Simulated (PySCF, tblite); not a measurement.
# C5H7BOSi: geometry, infrared bands and NMR shifts

What infrared bands and NMR shifts should C5H7BOSi (`B[Si@@](O)(C#C)C#CC`) show?

The runs use tblite 0.8.0 and PySCF 2.14.0, with density-fitted response routines of our own; the level of theory stands in each step. All values are computed, except where a source is named. Atoms count from 0, in the outputs and in this text.

## Step 1: The molecule as given

15 atoms, charge 0, multiplicity 1; geometry from: force field or distance geometry start.

Bonds of the start (Å): B0–Si1 1.93, Si1–O2 1.71, Si1–C3 1.83, C3–C4 1.21, Si1–C5 1.83, C5–C6 1.21, C6–C7 1.48, B0–H8 1.18, B0–H9 1.19, O2–H10 1.00, C4–H11 1.06, C7–H12 1.10, C7–H13 1.13, C7–H14 1.08.

## Step 2: Optimising the geometry with GFN2-xTB

What the job is given:

```
{"job": {"kind": "relax", "xc": "GFN2-xTB", "basis": "xTB"}, "charge": 0, "multiplicity": 1}
B     -2.193100    -1.366400     0.122800
Si    -1.123000     0.026200    -0.678600
O     -1.423400     0.030700    -2.365400
C     -1.607300     1.652700     0.001200
C     -1.945200     2.709500     0.479300
C      0.642700    -0.276100    -0.321400
C      1.820300    -0.476500    -0.104200
C      3.263100    -0.715000     0.148500
H     -2.583200    -1.380400     1.232000
H     -2.703700    -2.135000    -0.624400
H     -0.765300     0.653700    -2.795000
H     -2.254300     3.650700     0.866700
H      3.752200     0.203300     0.517400
H      3.792900    -0.995600    -0.814600
H      3.323000    -1.573900     0.808100
```

Run with:

```bash
OMP_NUM_THREADS=1 python probes_run.py task.json out
```

This one command runs all jobs of the session in turn.

The log of the run:

```text
step      E/eV     max force
  0    -575.83833    2.468
  1    -576.01468    2.505
  2    -575.98376    3.742
  3    -576.11355    0.606
  4    -576.13484    0.646
  5    -576.15965    2.159
  6    -576.18328    0.677
  7    -576.19032    0.260
  8    -576.19516    0.191
  9    -576.19831    0.237
 10    -576.20143    0.160
 11    -576.20377    0.113
 12    -576.20531    0.107
 13    -576.20599    0.095
 14    -576.20631    0.051
 15    -576.20656    0.053
 16    -576.20683    0.053
 17    -576.20711    0.064
 18    -576.20739    0.044
 19    -576.20770    0.058
 20    -576.20810    0.080
 21    -576.20856    0.080
 22    -576.20895    0.063
 23    -576.20925    0.045
 24    -576.20954    0.063
 25    -576.20994    0.099
 26    -576.21052    0.121
 27    -576.21114    0.103
 28    -576.21159    0.057
 29    -576.21186    0.044
 30    -576.21211    0.049
 31    -576.21244    0.074
 32    -576.21285    0.080
 33    -576.21323    0.059
 34    -576.21354    0.038
 35    -576.21381    0.047
 36    -576.21413    0.066
 37    -576.21453    0.075
 38    -576.21493    0.061
 39    -576.21525    0.052
 40    -576.21550    0.053
 41    -576.21580    0.051
 42    -576.21613    0.061
 43    -576.21641    0.047
 44    -576.21661    0.035
 45    -576.21675    0.036
 46    -576.21691    0.042
 47    -576.21708    0.046
 48    -576.21723    0.036
 49    -576.21733    0.025
 50    -576.21741    0.026
 51    -576.21749    0.030
 52    -576.21757    0.038
 53    -576.21763    0.019
 54    -576.21766    0.015
 55    -576.21769    0.016
 56    -576.21772    0.019
 57    -576.21776    0.032
 58    -576.21780    0.033
 59    -576.21784    0.022
 60    -576.21787    0.012
 61    -576.21789    0.014
 62    -576.21793    0.031
 63    -576.21799    0.042
 64    -576.21807    0.038
 65    -576.21814    0.021
 66    -576.21820    0.021
 67    -576.21825    0.022
 68    -576.21834    0.039
 69    -576.21847    0.050
 70    -576.21862    0.042
 71    -576.21870    0.020
 72    -576.21873    0.009
```

Step by step: (not every step is listed) (the energy doesn't fall at every step)

```
step  energy from step 0 (eV)  largest force (eV/Å)
   0                   0.0000                2.4679
   1                  -0.1763                2.5046
   2                  -0.1454                3.7420
   3                  -0.2752                0.6057
   4                  -0.2965                0.6460
   5                  -0.3213                2.1587
   6                  -0.3449                0.6769
   7                  -0.3520                0.2602
   8                  -0.3568                0.1913
  13                  -0.3677                0.0948
  18                  -0.3691                0.0437
  23                  -0.3709                0.0453
  28                  -0.3733                0.0572
  33                  -0.3749                0.0592
  38                  -0.3766                0.0612
  43                  -0.3781                0.0469
  48                  -0.3789                0.0358
  53                  -0.3793                0.0192
  58                  -0.3795                0.0330
  63                  -0.3797                0.0422
  67                  -0.3799                0.0224
  68                  -0.3800                0.0392
  69                  -0.3801                0.0502
  70                  -0.3803                0.0420
  71                  -0.3804                0.0204
  72                  -0.3804                0.0089
```

Close pairs (by a distance rule), those that changed most:

```
  bond  before (Å)  after (Å)  change (Å)
Si1–O2       1.713      1.646      -0.068
O2–H10       1.003      0.953      -0.050
Si1–C3       1.828      1.874      +0.045
C7–H13       1.134      1.090      -0.044
Si1–C5       1.827      1.867      +0.040
 C6–C7       1.484      1.447      -0.037
B0–Si1       1.930      1.951      +0.020
 B0–H9       1.187      1.168      -0.019
```

The next job starts from the end point, and lists it.

## Step 3: Vibrational analysis with GFN2-xTB

What the job is given:

```
{"job": {"kind": "ir", "xc": "GFN2-xTB", "basis": "xTB"}, "charge": 0, "multiplicity": 1}
B     -2.309081    -1.472144     0.030267
Si    -1.187239    -0.046846    -0.688049
O     -1.427559     0.030640    -2.314136
C     -1.504117     1.660597     0.015273
C     -1.734520     2.751887     0.463505
C      0.634474    -0.268949    -0.345042
C      1.802242    -0.449263    -0.108654
C      3.208862    -0.648013     0.168477
H     -2.472601    -1.564851     1.184406
H     -2.821300    -2.272366    -0.649426
H     -0.981782     0.673632    -2.858730
H     -1.927034     3.710384     0.854439
H      3.638682     0.264601     0.581522
H      3.739330    -0.903853    -0.748860
H      3.337230    -1.457464     0.887441
```

The log of the run:

```text
mode    cm-1     km/mol
  1       4.0      0.02
  2      55.7      0.15
  3      60.8      0.03
  4      75.5      0.25
  5     104.3      0.22
  6     133.2      0.46
  7     172.4      1.08
  8     210.8      5.47
  9     236.6      5.52
 10     278.7     17.10
 11     301.2     34.03
 12     325.0     40.40
 13     335.1     47.38
 14     339.5     78.01
 15     499.4     41.99
 16     615.0    112.12
 17     664.7      8.92
 18     674.2     41.76
 19     681.3     18.24
 20     716.5     48.26
 21     722.6      6.71
 22     801.0    385.21
 23     855.8    124.59
 24    1016.9      5.09
 25    1017.0      5.83
 26    1090.3      3.22
 27    1188.9     32.03
 28    1384.0      0.81
 29    1454.4      5.35
 30    1455.1      5.62
 31    2205.0     29.59
 32    2321.6    207.74
 33    2658.1     66.19
 34    2690.7    125.07
 35    2997.7     24.24
 36    2999.3     22.90
 37    3006.6     32.12
 38    3344.4      8.36
 39    3671.2      5.31
```

Which atoms move in the most intense modes:

```
cm⁻¹  km/mol                                 atoms
 340    78.0   H10 33 %, C5 28 %, C6 16 %, O2 15 %
 615   112.1            Si1 38 %, C4 19 %, C3 14 %
 716    48.3  B0 32 %, Si1 31 %, H10 13 %, H9 11 %
 801   385.2           H10 50 %, O2 27 %, Si1 16 %
 856   124.6           Si1 37 %, O2 33 %, H10 26 %
2322   207.7                      C6 53 %, C5 46 %
2658    66.2                      H8 57 %, H9 39 %
2691   125.1             H9 54 %, H8 35 %, B0 11 %
```

## Step 4: NMR shieldings: PBE0/pcSseg-1

Settings changed since step 3:

```diff
@@ -1,2 +1,2 @@
-{"job": {"kind": "ir", "xc": "GFN2-xTB", "basis": "xTB"}, "charge": 0, "multiplicity": 1}
+{"job": {"kind": "nmr", "xc": "PBE0", "basis": "pcSseg-1"}, "charge": 0, "multiplicity": 1}
 B     -2.309081    -1.472144     0.030267
```

With the program's defaults for keys left out, this is: GIAO PBE0/pcSseg-1 NMR shielding, non-relativistic, gas phase.

The log of the run:

```text
coarse grid: 13568 points
cycle   1  E = -583.4847417718  dE =  9.032e-01  |g| = 8.175e-01  |ddm| = 3.959e+00
cycle   2  E = -583.3685478047  dE =  1.162e-01  |g| = 1.136e+00  |ddm| = 1.892e+00
cycle   3  E = -583.6142014898  dE = -2.457e-01  |g| = 1.730e-01  |ddm| = 1.241e+00
cycle   4  E = -583.6202807427  dE = -6.079e-03  |g| = 6.385e-02  |ddm| = 1.954e-01
cycle   5  E = -583.6208832525  dE = -6.025e-04  |g| = 4.302e-02  |ddm| = 7.183e-02
cycle   6  E = -583.6213364186  dE = -4.532e-04  |g| = 4.745e-03  |ddm| = 3.518e-02
cycle   7  E = -583.6213422611  dE = -5.842e-06  |g| = 1.145e-03  |ddm| = 7.407e-03
final grid: 127992 points
cycle   8  E = -583.6802875404  dE = -3.110e-05  |g| = 7.677e-03  |ddm| = 4.161e-02
cycle   9  E = -583.6802769221  dE =  1.062e-05  |g| = 1.077e-02  |ddm| = 1.657e-02
cycle  10  E = -583.6803004817  dE = -2.356e-05  |g| = 1.686e-03  |ddm| = 9.323e-03
cycle  11  E = -583.6803010952  dE = -6.136e-07  |g| = 4.991e-04  |ddm| = 1.558e-03
cycle  12  E = -583.6803011474  dE = -5.214e-08  |g| = 1.737e-04  |ddm| = 4.737e-04
cycle  13  E = -583.6803011537  dE = -6.278e-09  |g| = 5.440e-05  |ddm| = 1.502e-04
cycle  14  E = -583.6803011543  dE = -6.287e-10  |g| = 2.712e-05  |ddm| = 5.740e-05
converged SCF energy = -583.6803011543

GIAO shielding tensors (ppm)
atom      isotropic    diamagn.    paramagn.     s11        s22        s33       span
  0 B      -10.658     199.158    -209.816   -108.043    -66.302    142.371    250.414
  1 Si     406.498     879.963    -473.465    324.145    410.736    484.613    160.467
  2 O      291.601     384.978     -93.377    278.607    294.609    301.587     22.980
  3 C       95.125     263.207    -168.081     -9.040      4.060    290.355    299.395
  4 C       86.468     261.162    -174.694      4.173     13.499    241.732    237.560
  5 C      100.797     263.519    -162.722      6.819     24.816    270.754    263.935
  6 C       73.838     274.080    -200.243    -21.568    -10.195    253.276    274.844
  7 C      180.827     251.941     -71.114    172.258    173.147    197.077     24.819
  8 H       22.026      30.117      -8.091      9.810     27.299     28.968     19.158
  9 H       21.790      29.042      -7.251      9.955     27.031     28.384     18.429
 10 H       29.864      30.667      -0.802     22.673     25.376     41.544     18.871
 11 H       29.719      33.723      -4.004     24.913     25.027     39.217     14.303
 12 H       29.603      29.290       0.313     24.570     28.098     36.140     11.570
 13 H       29.638      27.270       2.368     24.662     27.923     36.330     11.668
 14 H       29.709      28.631       1.078     24.746     27.931     36.451     11.705
```

It took 18 s on 1 thread of Arm Neoverse V2, shared host; peak memory 0.8 GiB.

Shifts follow as δ = σ(reference) − σ, with reference shieldings (ppm) from runs at the same level and on the same kind of geometry: ¹H TMS 31.72, ¹³C TMS 186.9, ²⁹Si TMS 349.2, ¹⁷O H2O 336.1, ¹¹B BF3·OEt2 100.1. The references are single molecules in the gas phase, so shifts against H2O, NH3, PH3, H3PO4 or CFCl3 are not on the usual liquid scales and can be off by tens of ppm. Atoms listed in one row are averaged.

```
        atoms                              environment  σ (ppm)  δ (ppm)  δ scaled to CDCl3
           C6                            alkyne carbon     73.8    113.1              108.5
           C4                   terminal alkyne carbon     86.5    100.5               96.1
           C3                            alkyne carbon     95.1     91.8               87.7
           C5                            alkyne carbon    100.8     86.1               82.1
           C7                propargylic methyl carbon    180.8      6.1                4.0
       H8, H9         hydrogen on a boron bonded to Si    21.91     9.81                  –
H12, H13, H14  hydrogen on a propargylic methyl carbon    29.65     2.07               2.05
          H11     hydrogen on a terminal alkyne carbon    29.72     2.00               1.99
          H10       hydrogen on an oxygen bonded to Si    29.86     1.85                  –
           B0                  boron bonded to Si, 2 H    -10.7    110.7                  –
          Si1              silicon bonded to 2 C, B, O    406.5    -57.3                  –
           O2                   oxygen bonded to Si, H    291.6     44.5                  –
```

The scaled column applies a straight-line fit of computed shieldings to shifts measured in CDCl3 (root-mean-square error 0.16 ppm for H, 1.9 ppm for C).

Charges from the same density, by scheme (e):

```
atoms  Mulliken    IAO  Hirshfeld  ESP fit
   B0     -0.21  -0.20       0.11     0.25
  Si1      1.06   1.16       0.40     0.91
   O2     -0.55  -0.78      -0.31    -0.82
   C3     -0.21  -0.34      -0.16    -0.32
   C4     -0.22  -0.20      -0.09    -0.27
   C5     -0.44  -0.39      -0.19    -0.66
   C6     -0.15   0.01      -0.02     0.35
   C7     -0.16  -0.44      -0.09    -0.59
```

Mayer bond orders: B0–Si1 0.95, Si1–O2 1.08, Si1–C3 0.83, C3–C4 2.59, Si1–C5 0.92, C5–C6 2.60, C6–C7 1.17.

## Step 5: What came out

| quantity | value |
| --- | --- |
| strongest single infrared mode (GFN2-xTB) | 801 cm⁻¹, 385 km/mol |
| zero-point energy (GFN2-xTB) | 62.0 kcal/mol |
| ¹³C shifts against TMS (PBE0/pcSseg-1) | 113.1, 100.5, 91.8, 86.1, 6.1 ppm |
| ¹H shifts against TMS (PBE0/pcSseg-1, means over atoms taken as alike) | 9.81, 2.07, 2.00, 1.85 ppm |
| ¹¹B shifts against BF3·OEt2 (PBE0/pcSseg-1) | 110.7 ppm |
| ²⁹Si shifts against TMS (PBE0/pcSseg-1) | -57.3 ppm |
| ¹⁷O shifts against H2O (PBE0/pcSseg-1) | 44.5 ppm |

In words: Relaxing lowered the energy by 0.380 eV in 72 steps; the close pair that moved most is Si1–O2, from 1.713 to 1.646 Å. All 39 modes are real, so the xTB geometry is a minimum. The strongest single mode, at 801 cm⁻¹, moves mainly H10 and O2. GFN2-xTB is a fitted tight-binding method: band positions and strengths are rough. Its intensities can rank the bands wrongly. At PBE0/pcSseg-1: The largest span, 299 ppm, is at C3, where the paramagnetic term is -168 ppm.
